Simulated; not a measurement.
# Si62B2 defect cell: levels of theory, part 2 of 4

Aim: for Si62B2 defect cell, compare levels of theory.

DFT LDA, scalar-relativistic, plane waves, PAW, and further levels as typed in the inputs. Earlier steps stand in the parts before.

### 3 Relaxing cell and atoms: PBE

Against the reference cell of the series, the lattice is replaced; atoms are rattled by 0.01 Å.

Input file input.yaml:

```yaml
crystal:
  lattice:
    - [10.9394, 0.0, 0.0]
    - [0.0, 10.9394, 0.0]
    - [0.0, 0.0, 10.9394]
  atoms:
    - { symbol: B, position: [0.0004033379, 0.7496975427, 0.2522220334] }
    - { symbol: B, position: [-0.0002304442, 0.0001001973, 0.5014465886] }
    - { symbol: Si, position: [-0.0008311538, -0.000540831, 0.0001714932] }
    - { symbol: Si, position: [-0.000301543, 0.2489096618, 0.2498127169] }
    - { symbol: Si, position: [0.2496719848, 0.0005516496, 0.248478172] }
    - { symbol: Si, position: [0.2493599475, 0.2510525175, 0.0016978363] }
    - { symbol: Si, position: [0.1236185901, 0.1255894725, 0.1241035999] }
    - { symbol: Si, position: [0.1242167275, 0.3742029918, 0.3746137741] }
    - { symbol: Si, position: [0.3759108725, 0.1256512435, 0.3750540653] }
    - { symbol: Si, position: [0.3746678877, 0.3750030064, 0.1249031661] }
    - { symbol: Si, position: [0.0007249514, 0.2494226634, 0.7499943371] }
    - { symbol: Si, position: [0.2499076114, -4.78163e-05, 0.7502278166] }
    - { symbol: Si, position: [0.2501806864, 0.251220221, 0.4999205847] }
    - { symbol: Si, position: [0.1264274387, 0.1247204115, 0.6245632929] }
    - { symbol: Si, position: [0.1250920875, 0.3753249159, 0.87524646] }
    - { symbol: Si, position: [0.3761810185, 0.1260415041, 0.8754519813] }
    - { symbol: Si, position: [0.374692546, 0.3749080257, 0.6262920252] }
    - { symbol: Si, position: [0.0002022543, 0.498801787, -0.0006303501] }
    - { symbol: Si, position: [0.2494720796, 0.5010532614, 0.2499020385] }
    - { symbol: Si, position: [0.2520660244, 0.7506002335, 0.0001140893] }
    - { symbol: Si, position: [0.1246017113, 0.6258886953, 0.1247799595] }
    - { symbol: Si, position: [0.1242466466, 0.8755193454, 0.3750116627] }
    - { symbol: Si, position: [0.3760869524, 0.6249327264, 0.3723858823] }
    - { symbol: Si, position: [0.3757215811, 0.8732835065, 0.1264066184] }
    - { symbol: Si, position: [0.0016649585, 0.4996096391, 0.4989353146] }
    - { symbol: Si, position: [-0.001277103, 0.7507977171, 0.7498152383] }
    - { symbol: Si, position: [0.2494530231, 0.4997774835, 0.7519091675] }
    - { symbol: Si, position: [0.2503171283, 0.7506816891, 0.5007101921] }
    - { symbol: Si, position: [0.1259309662, 0.6259702099, 0.6243505435] }
    - { symbol: Si, position: [0.124803291, 0.8743045685, 0.8743499066] }
    - { symbol: Si, position: [0.3760434829, 0.6245413317, 0.8749276456] }
    - { symbol: Si, position: [0.3743666688, 0.8744575546, 0.6257205495] }
    - { symbol: Si, position: [0.4995928205, -0.000440719, 0.0004511743] }
    - { symbol: Si, position: [0.5004575089, 0.2507243748, 0.2501561004] }
    - { symbol: Si, position: [0.7483968583, 0.000576171, 0.2504555361] }
    - { symbol: Si, position: [0.750930707, 0.2492262203, 0.0023043381] }
    - { symbol: Si, position: [0.6238734427, 0.1256645275, 0.1250420089] }
    - { symbol: Si, position: [0.6245546989, 0.3757460486, 0.3747427372] }
    - { symbol: Si, position: [0.8728649452, 0.1239329593, 0.3754183576] }
    - { symbol: Si, position: [0.8770457846, 0.3736459411, 0.1249845098] }
    - { symbol: Si, position: [0.5013261546, 0.0005547565, 0.4996566349] }
    - { symbol: Si, position: [0.4987001805, 0.2483718017, 0.7493163192] }
    - { symbol: Si, position: [0.7496632269, -0.0020559794, 0.7484517661] }
    - { symbol: Si, position: [0.7502775732, 0.2496261291, 0.499309989] }
    - { symbol: Si, position: [0.6246274758, 0.1242571578, 0.6258478675] }
    - { symbol: Si, position: [0.6264991262, 0.3768955478, 0.8756488453] }
    - { symbol: Si, position: [0.8756829923, 0.126337455, 0.8765891629] }
    - { symbol: Si, position: [0.8763393832, 0.3761081809, 0.6244198471] }
    - { symbol: Si, position: [0.4985376725, 0.500801829, -8.57748e-05] }
    - { symbol: Si, position: [0.4999491096, 0.7491869566, 0.2488107653] }
    - { symbol: Si, position: [0.7512817583, 0.5004251613, 0.249026425] }
    - { symbol: Si, position: [0.750356894, 0.7502793573, 0.0004770367] }
    - { symbol: Si, position: [0.627041493, 0.6249682779, 0.123830262] }
    - { symbol: Si, position: [0.6250334046, 0.874409148, 0.3755014606] }
    - { symbol: Si, position: [0.8751924625, 0.6253167466, 0.3744816433] }
    - { symbol: Si, position: [0.8753781549, 0.8745335612, 0.1254728407] }
    - { symbol: Si, position: [0.4997248431, 0.4989776346, 0.5004557139] }
    - { symbol: Si, position: [0.4993545406, 0.7513198906, 0.7504049182] }
    - { symbol: Si, position: [0.7504275419, 0.500092642, 0.7499457448] }
    - { symbol: Si, position: [0.7478182553, 0.751117219, 0.4992559811] }
    - { symbol: Si, position: [0.6258741447, 0.6244163203, 0.6248691643] }
    - { symbol: Si, position: [0.624795062, 0.8740506835, 0.8748430361] }
    - { symbol: Si, position: [0.8754354409, 0.6246213885, 0.8738444674] }
    - { symbol: Si, position: [0.8744760082, 0.8752283647, 0.6260486883] }
scf:
  occupations: { method: gaussian, width: 0.1 }
output:
  forces: true
  stress: false
  eigenvalues: true
hamiltonian:
  xc: pbe
relax:
  f_tol: 0.01
  max_steps: 80
  cell: { stress_tol: 0.05, fix: [shape] }
kpoints:
  mp_grid: { grid: [2, 2, 2], shift: [0.5, 0.5, 0.5] }
```

Command:

```
$ dft run input.yaml --threads 8 --pin off --max-ram 20480MiB --backend cpu --events-out ev --progress --plain --runs-dir out
```

The program printed:

```text
Warning: RAYON_NUM_THREADS=8 ignored (pool sized by the plan → 8); use --threads N
[... 4 set-up lines as earlier in the session ...]
Functional definition: PBE
  parameter kappa = 0.804
  parameter beta = 0.06672455060314922
  exchange = pbe_x(kappa = kappa, mu = beta*pi^2/3)
  correlation = pbe_c(beta = beta)
Crystal: 64 atoms, lattice volume = 1309.123 Å³
Basis set: ecut = 420 eV, 25677 PW (Γ), exchange–correlation on 150×150×150 points (8 copies of the dense FFT grid, shifted against one another)
Bands: 191, of which v1, the nominal top of the filled ones, is band 127 counted from 1 (126 counted from 0)
[... 2 set-up lines as earlier in the session ...]
k-points: 4 of 8 (time reversal used)
[... 7 set-up lines as earlier in the session ...]
Functional: x = pbe(κ = 0.804, μ = 0.2195149727645171), c = pbe(β = 0.06672455060314922)
SCF iter   1: F=—  HF=-39727.381972 eV  |F-HF|=—  |Δ(HF+E_count)|=         —  Δρ=2.10e-3  dr2=1.03e-1  ethr=1.77e-3  ⟨swp⟩=7.5  Hψ=3988  notcnv=0  defer=27
preconditioner: auto → Kerker (q_TF=auto, 2.076 Å⁻¹)  [metal: Δε(μ)=0.019 eV  Ē_g=7.723 eV  σ=0.100 eV  W_gap=0.10  n_scr=202 (ndim 8)  ℏωp=16.4 eV  f_vac=0.000  D(μ)=19.64/eV (n_scr^D=92)]
SCF iter   2: F=—  HF=-39727.377774 eV  |F-HF|=—  |Δ(HF+E_count)|=   4.20e-3  Δρ=1.12e-3  dr2=2.88e-2  ethr=4.05e-5  ⟨swp⟩=2.0  Hψ=899  notcnv=0  defer=46
SCF iter   3: F=—  HF=-39727.376267 eV  |F-HF|=—  |Δ(HF+E_count)|=   1.51e-3  Δρ=2.36e-4  dr2=1.86e-3  ethr=1.13e-5  ⟨swp⟩=3.0  Hψ=932  notcnv=0  defer=46
SCF iter   4: F=—  HF=-39727.376392 eV  |F-HF|=—  |Δ(HF+E_count)|=   1.24e-4  Δρ=7.46e-5  dr2=2.58e-4  ethr=7.33e-7  ⟨swp⟩=2.2  Hψ=985  notcnv=0  defer=46
SCF iter   5: F=—  HF=-39727.376486 eV  |F-HF|=—  |Δ(HF+E_count)|=   9.49e-5  Δρ=2.50e-5  dr2=2.91e-5  ethr=1.01e-7  ⟨swp⟩=2.0  Hψ=814  notcnv=0  defer=46
SCF iter   6: F=—  HF=-39727.375725 eV  |F-HF|=—  |Δ(HF+E_count)|=   7.61e-4  Δρ=8.14e-6  dr2=3.87e-6  ethr=1.15e-8  ⟨swp⟩=2.0  Hψ=870  notcnv=0  defer=46
SCF iter   7: F=—  HF=-39727.375725 eV  |F-HF|=—  |Δ(HF+E_count)|=   7.81e-8  Δρ=3.79e-6  dr2=9.35e-7  ethr=1.52e-9  ⟨swp⟩=2.0  Hψ=932  notcnv=0  defer=46
SCF iter   8: F=-39727.375725 eV  HF=-39727.375725 eV  |F-HF|=3.01e-8  |Δ(HF+E_count)|=   3.66e-8  Δρ=1.28e-6  dr2=7.39e-8  ethr=3.94e-11  ⟨swp⟩=14.2  Hψ=5010  notcnv=0
SCF 1 converged in 8 iterations: F = -39727.375725 eV  dr2 = 7.39e-8
relax step   1: F+E_penalty+E_count = -39727.37572516 eV  Δ(F+E_penalty+E_count) = +0.000e0 eV  max|allowed force component| = 2.018e0 eV/Å  Δτ_max = 0.0000 Å  P = -1.533 GPa  Ω = 1309.123 Å³  fix = [alpha, beta, gamma, b/a, c/a]  reactions: b/a -0.032, c/a -0.001 GPa; alpha +0.198, beta -0.018, gamma -0.007 GPa/rad  (8 SCF iters, dr2 threshold 1.00e-7 eV, accepted)
[... 13 lines left out ...]
relax step   2: F+E_penalty+E_count = -39729.66234523 eV  Δ(F+E_penalty+E_count) = -2.287e0 eV  max|allowed force component| = 8.789e-1 eV/Å  Δτ_max = 0.1949 Å  P = -0.508 GPa  Ω = 1283.880 Å³  energy of the carried Pulay correction = +3.728e-3 eV  fix = [alpha, beta, gamma, b/a, c/a]  reactions: b/a -0.019, c/a -0.015 GPa; alpha +0.164, beta -0.010, gamma -0.030 GPa/rad  (6 SCF iters, dr2 threshold 6.40e-6 eV, accepted)
[... 23 lines left out ...]
relax step   4: F+E_penalty+E_count = -39730.14129219 eV  Δ(F+E_penalty+E_count) = -5.640e-2 eV  max|allowed force component| = 4.570e-2 eV/Å  Δτ_max = 0.0583 Å  P = +0.006 GPa  Ω = 1272.731 Å³  energy of the carried Pulay correction = +5.398e-3 eV  fix = [alpha, beta, gamma, b/a, c/a]  reactions: b/a -0.018, c/a -0.017 GPa; alpha +0.085, beta -0.003, gamma -0.005 GPa/rad  (6 SCF iters, dr2 threshold 6.40e-6 eV, accepted)
[... 17 lines left out ...]
relax step   6: F+E_penalty+E_count = -39730.14181128 eV  Δ(F+E_penalty+E_count) = -8.414e-5 eV  max|allowed force component| = 9.865e-4 eV/Å  Δτ_max = 0.0018 Å  P = +0.001 GPa  Ω = 1272.861 Å³  energy of the carried Pulay correction = +5.378e-3 eV  fix = [alpha, beta, gamma, b/a, c/a]  reactions: b/a -0.017, c/a -0.017 GPa; alpha +0.086, beta -0.001, gamma -0.001 GPa/rad  (4 SCF iters, dr2 threshold 2.03e-8 eV, accepted)
[... 8 lines left out ...]
relax step   7: F+E_penalty+E_count = -39730.13754703 eV  Δ(F+E_penalty+E_count) = +4.264e-3 eV  max|allowed force component| = 9.552e-4 eV/Å  Δτ_max = 0.0000 Å  P = -0.006 GPa  Ω = 1272.861 Å³  fix = [alpha, beta, gamma, b/a, c/a]  reactions: b/a -0.017, c/a -0.017 GPa; alpha +0.086, beta -0.001, gamma -0.001 GPa/rad  stress off target by 5.65e-3 GPa on what of the cell is left free  SCF on the basis re-selected at this cell (its energy is not comparable with the rows above)  (5 SCF iters)
[... 1 line left out ...]
SCF converged after 5 iterations
Free energy (F): -39730.137547 eV
Harris-Foulkes:  -39730.137547 eV  (|F-HF|=6.55e-11)
Internal energy: -39730.024842 eV  (E = F + TS)
E sigma→0 (E₀):  -39730.081195 eV
Entropy (-TS):   -0.112705 eV (-1.761 meV/atom)
Fermi energy:    5.937142 eV
--- Per-component energies (eV) ---
  E_band       = 278.718360
  E_kinetic    = 2577.078503
  E_local      = -1779.549210  (includes V_loc(G=0)·N_el)
  E_nonlocal   = 1628.738567
  E_hartree    = 486.227331
  E_xc         = -3477.251692
  E_vxc        = -2962.900524  (∫ρ·V_xc dr)
  E_paw        = -31947.792848  (= ΣΔE_a)
  E_vpaw       = -157.104037  (= ΣTr[D̂ρ^β])
  E_aug_tail   = 0.000383  (compensation charges beyond the density's cutoff)
  E_ewald      = -7217.475876
  E_smearing   = -0.112705  (= −TS)
  E_closure    = 0.000000  (closes the sum)
  Σ components = -39730.137547   (vs F -39730.137547, Δ=0.00e0)
--- Forces (eV/Å), atoms counted from 1 ---
  atom   1  B      0.00057073    -0.00068407    -0.00094465
  atom   2  B      0.00068167     0.00011387    -0.00014822
  atom   3  Si     0.00006231    -0.00042135     0.00004683
  atom   4  Si     0.00005512    -0.00028546     0.00008756
  atom   5  Si    -0.00040677    -0.00043203     0.00010128
  atom   6  Si    -0.00005656    -0.00011119    -0.00008398
  atom   7  Si     0.00000107    -0.00042787     0.00089326
  atom   8  Si     0.00006585     0.00014497     0.00026438
  atom   9  Si     0.00013983     0.00033373    -0.00005128
  atom  10  Si    -0.00007093     0.00004376     0.00012634
  atom  11  Si    -0.00006340     0.00005521    -0.00008758
  atom  12  Si     0.00023640    -0.00038205    -0.00013618
  atom  13  Si     0.00013426    -0.00003154    -0.00043386
  atom  14  Si     0.00041675    -0.00019958    -0.00004132
  atom  15  Si    -0.00024849     0.00001110     0.00014385
  atom  16  Si    -0.00005948     0.00008558     0.00014519
  atom  17  Si    -0.00009532     0.00008974     0.00003960
  atom  18  Si    -0.00011728    -0.00028278    -0.00037882
  atom  19  Si     0.00019922    -0.00013880     0.00004680
  atom  20  Si     0.00014094     0.00013138    -0.00022543
  atom  21  Si     0.00049939     0.00041131     0.00058894
  atom  22  Si    -0.00054426     0.00016675     0.00032329
  atom  23  Si     0.00014128    -0.00009567     0.00031368
  atom  24  Si     0.00009103     0.00024424    -0.00010193
  atom  25  Si     0.00007999     0.00014017    -0.00055912
  atom  26  Si     0.00004696     0.00033404    -0.00050100
  atom  27  Si     0.00000296    -0.00009382    -0.00018679
  atom  28  Si    -0.00050989     0.00020387    -0.00050374
  atom  29  Si     0.00005039     0.00065747    -0.00021069
  atom  30  Si     0.00005082     0.00011842     0.00029378
  atom  31  Si    -0.00005086     0.00011228     0.00019030
  atom  32  Si     0.00011605    -0.00018878     0.00042584
  atom  33  Si     0.00024897    -0.00006833     0.00014214
  atom  34  Si     0.00025163    -0.00047035    -0.00018559
  atom  35  Si     0.00005060    -0.00033104    -0.00002216
  atom  36  Si    -0.00003814     0.00024197    -0.00055900
  atom  37  Si     0.00034291    -0.00020584     0.00039794
  atom  38  Si    -0.00040264     0.00005234     0.00011295
  atom  39  Si    -0.00027391    -0.00047622    -0.00042071
  atom  40  Si    -0.00015438     0.00027742    -0.00008380
  atom  41  Si     0.00029727    -0.00023967    -0.00033842
  atom  42  Si    -0.00005895    -0.00017166    -0.00038261
  atom  43  Si    -0.00024125    -0.00067984    -0.00017541
  atom  44  Si    -0.00026374    -0.00009374    -0.00072273
  atom  45  Si    -0.00008752     0.00002075     0.00019965
  atom  46  Si     0.00015029     0.00018339     0.00022729
  atom  47  Si    -0.00008894     0.00040160     0.00018800
  atom  48  Si    -0.00015713     0.00004982     0.00042520
  atom  49  Si    -0.00002991     0.00017977     0.00009497
  atom  50  Si     0.00016109     0.00019207    -0.00002109
  atom  51  Si    -0.00022963    -0.00021459     0.00034110
  atom  52  Si    -0.00029092     0.00037321    -0.00026248
  atom  53  Si    -0.00000946     0.00022219     0.00039638
  atom  54  Si    -0.00022468     0.00016872     0.00029681
  atom  55  Si    -0.00025716     0.00078627     0.00095520
  atom  56  Si    -0.00025166     0.00079008     0.00091445
  atom  57  Si     0.00025447     0.00025668    -0.00017857
  atom  58  Si     0.00025126    -0.00007081    -0.00056907
  atom  59  Si     0.00000988    -0.00052974     0.00021625
  atom  60  Si    -0.00005299     0.00009255    -0.00045016
  atom  61  Si     0.00036027     0.00023662    -0.00008771
  atom  62  Si    -0.00042420     0.00000708     0.00015844
  atom  63  Si    -0.00011651    -0.00004615     0.00036433
  atom  64  Si    -0.00028581    -0.00055703    -0.00040808
  max |Σ_I F_I| component: 1.11e-6 eV/Å
--- Stress (GPa, compression-positive) ---
        0.028206       0.001484       0.000745
        0.001484      -0.022574      -0.086274
        0.000745      -0.086274      -0.022571
  P = ⅓ Tr σ = -0.0056 GPa (-0.056 kbar)
--- Band table (eV) ---
[... 4 lines left out ...]
--- Relaxed structure (6 steps of the walk, 6 accepted, 1 SCFs on fresh bases) ---
  F+E_penalty+E_count = -39730.13754703 eV   max|allowed force component| = 9.552e-4 eV/Å   (the final SCF, on the basis selected at the relaxed cell)
  cell:  # Å, volume = 1272.8609 Å³
    - [10.837446831845394, -1.4380832256940437e-114, -3.486480376309832e-115]
    - [-1.4380832256940437e-114, 10.837446831845394, 7.00617764031854e-114]
    - [-3.486480376309832e-115, 7.00617764031854e-114, 10.837446831845394]
  atoms:
    - { symbol: B, position: [0.00046541159315590134, 0.7550871914913857, 0.2551193758316553] }
    - { symbol: B, position: [0.00046606386883242084, -0.005047121349736058, 0.49498772925463225] }
    - { symbol: Si, position: [-0.0015287115406903008, -0.004382659032210695, 0.004635481421941691] }
    - { symbol: Si, position: [-0.0015270012158252575, 0.2454186233017826, 0.2544409491898976] }
    - { symbol: Si, position: [0.24206863348800578, -0.005485217588682571, 0.2555494143643867] }
    - { symbol: Si, position: [0.24962229022353033, 0.25008921694456426, -2.7067666500879444e-5] }
    - { symbol: Si, position: [0.12532147456497664, 0.12407790403746255, 0.12597234888509948] }
    - { symbol: Si, position: [0.1249390901897488, 0.37501150619152285, 0.3750410091935417] }
    - { symbol: Si, position: [0.3724428664916356, 0.12348824363374274, 0.3742370089214905] }
    - { symbol: Si, position: [0.37284566614083997, 0.37724281725503345, 0.12591912680672035] }
    - { symbol: Si, position: [0.0020299821458748908, 0.24488572241414083, 0.7449170792627736] }
    - { symbol: Si, position: [0.24480280211110386, 0.001256406869125041, 0.7449758784889297] }
    - { symbol: Si, position: [0.24480565785789546, 0.24494633869072296, 0.5012865834400032] }
    - { symbol: Si, position: [0.10966178903583222, 0.1074591248561704, 0.6074861187088618] }
    - { symbol: Si, position: [0.12338771904669625, 0.37501854676259677, 0.8750458228343718] }
    - { symbol: Si, position: [0.37284709537124394, 0.12413825199635746, 0.8728188596783838] }
    - { symbol: Si, position: [0.3728478394107277, 0.372787033244573, 0.6241737695597664] }
    - { symbol: Si, position: [0.002028269867803628, 0.5051495439783001, 0.005182665084226272] }
    - { symbol: Si, position: [0.24480137505302865, 0.5050882013473175, 0.24880691553982154] }
    - { symbol: Si, position: [0.24480426183075685, 0.748777909385278, 0.005118819384350004] }
    - { symbol: Si, position: [0.10965775313878284, 0.6425776102997113, 0.14260427939451964] }
    - { symbol: Si, position: [0.09764751544953947, 0.8750177437846762, 0.3750456261025206] }
    - { symbol: Si, position: [0.3724420734933413, 0.6265395780800022, 0.3758516863829504] }
    - { symbol: Si, position: [0.372443708508083, 0.8758203105387031, 0.12657449176766278] }
    - { symbol: Si, position: [-0.001529773982692207, 0.504605274248162, 0.49564759520124546] }
    - { symbol: Si, position: [-0.0015282255737708538, 0.754406003778835, 0.7454538988013185] }
    - { symbol: Si, position: [0.24961901291541894, 0.49994599518563176, 0.7501163895565263] }
    - { symbol: Si, position: [0.2420716256657693, 0.7555212266007519, 0.4945430850572797] }
    - { symbol: Si, position: [0.12532006704993823, 0.6259480074020032, 0.6241025690009394] }
    - { symbol: Si, position: [0.1249392671175506, 0.8750113024576837, 0.8750406048046767] }
    - { symbol: Si, position: [0.3728446715722778, 0.625889215960554, 0.8772700392436987] }
    - { symbol: Si, position: [0.37244343079416425, 0.8742102951632552, 0.6235173737312886] }
    - { symbol: Si, position: [0.5002481132836001, -0.0002386453410727444, -0.00024153987340932921] }
    - { symbol: Si, position: [0.5002477442028531, 0.25031112922659426, 0.250302598137768] }
    - { symbol: Si, position: [0.7579395792540581, -0.0025049473038565966, 0.2525666284509846] }
    - { symbol: Si, position: [0.7508291070743766, 0.24976139603323488, 0.00029958509132390124] }
    - { symbol: Si, position: [0.6283206250044018, 0.1229598608410224, 0.12710328026041787] }
    - { symbol: Si, position: [0.6293477881951702, 0.37501752785473225, 0.3750456023314894] }
    - { symbol: Si, position: [0.8894471147805121, 0.10893998624446391, 0.38866237848936575] }
    - { symbol: Si, position: [0.875962534327055, 0.3743942368039783, 0.12698768681484773] }
    - { symbol: Si, position: [0.4998209221136245, -0.00015160956955751628, 0.4998776039320012] }
    - { symbol: Si, position: [0.500008608333826, 0.24958628901702837, 0.7496219255615176] }
    - { symbol: Si, position: [0.7552810199953005, -0.0021753039469092923, 0.7453249501569941] }
    - { symbol: Si, position: [0.7552834673583544, 0.24529624968971767, 0.49785333224950434] }
    - { symbol: Si, position: [0.6265529075956634, 0.12482210577649004, 0.6248480063457548] }
    - { symbol: Si, position: [0.6251637459483574, 0.37500907246766246, 0.8750399730599375] }
    - { symbol: Si, position: [0.8759612529041345, 0.1230705505191164, 0.8756591875475142] }
    - { symbol: Si, position: [0.87596206813933, 0.3756308213001761, 0.623101233859389] }
    - { symbol: Si, position: [0.5000056166779716, 0.5004329596721316, 0.00046237344967582514] }
    - { symbol: Si, position: [0.4998218050119792, 0.7501722602756375, 0.2502078174994434] }
    - { symbol: Si, position: [0.755280737419996, 0.5047366426621417, 0.2522343979260483] }
    - { symbol: Si, position: [0.7552833035090594, 0.7522062417370722, 0.004765431380464991] }
    - { symbol: Si, position: [0.6265506030302366, 0.6251992333524449, 0.12522498010206046] }
    - { symbol: Si, position: [0.62685162606799, 0.8750088792575352, 0.3750393307005555] }
    - { symbol: Si, position: [0.8894448202088343, 0.6410845791816204, 0.3614226899826822] }
    - { symbol: Si, position: [0.8894462769217273, 0.8613948936034919, 0.14111430603573663] }
    - { symbol: Si, position: [0.5002473793851105, 0.4997242896766481, 0.4997950446027785] }
    - { symbol: Si, position: [0.5002471269049401, 0.7502728647683596, 0.7503414626249469] }
    - { symbol: Si, position: [0.7508255186938627, 0.5002685686640469, 0.7497904497077765] }
    - { symbol: Si, position: [0.7579417867527557, 0.7525360156430485, 0.497526732820681] }
    - { symbol: Si, position: [0.6283192545249515, 0.6270755680593562, 0.6229877777331951] }
    - { symbol: Si, position: [0.629347963502527, 0.8750169886365199, 0.8750459213151671] }
    - { symbol: Si, position: [0.8759604234728501, 0.6269526748508936, 0.87442539167332] }
    - { symbol: Si, position: [0.8894473350210131, 0.8886313529168107, 0.6089739020010848] }
```

Wall time 6.1 min (8 threads of Arm Neoverse N1, shared host); peak memory 4.4 GiB.

The steps of the relaxation:

| step | E - E(step 1) (eV/cell) | largest force component (eV/Å) | pressure (GPa) | volume (Å³) |
| --- | --- | --- | --- | --- |
| 1 | 0.0000 | 2.0182 | -1.53 | 1309.12 |
| 2 | -2.2866 | 0.8789 | -0.51 | 1283.88 |
| 3 | -2.7092 | 0.4211 | -0.31 | 1278.02 |
| 4 | -2.7656 | 0.0457 | 0.01 | 1272.73 |
| 5 | -2.7660 | 0.0180 | 0.00 | 1272.87 |
| 6 | -2.7661 | 0.0010 | 0.00 | 1272.86 |
| 7 | -2.7618 | 0.0010 | -0.01 | 1272.86 |

Step 1 is the start. Step 7 repeats the geometry before it on a plane-wave basis chosen anew for that cell, so its energy need not be comparable with the rows above.

|  | before | after | change |
| --- | --- | --- | --- |
| a (Å) | 10.939 | 10.837 | -0.9 % |
| b (Å) | 10.939 | 10.837 | -0.9 % |
| c (Å) | 10.939 | 10.837 | -0.9 % |
| volume (Å³/atom) | 20.46 | 19.89 | -2.8 % |
| shortest distance (Å) | 2.336 | 2.074 | -11.2 % |
| space group (0.01 Å) | P1 | Cmm2 | changed |

(Continued in part 3 of 4.)
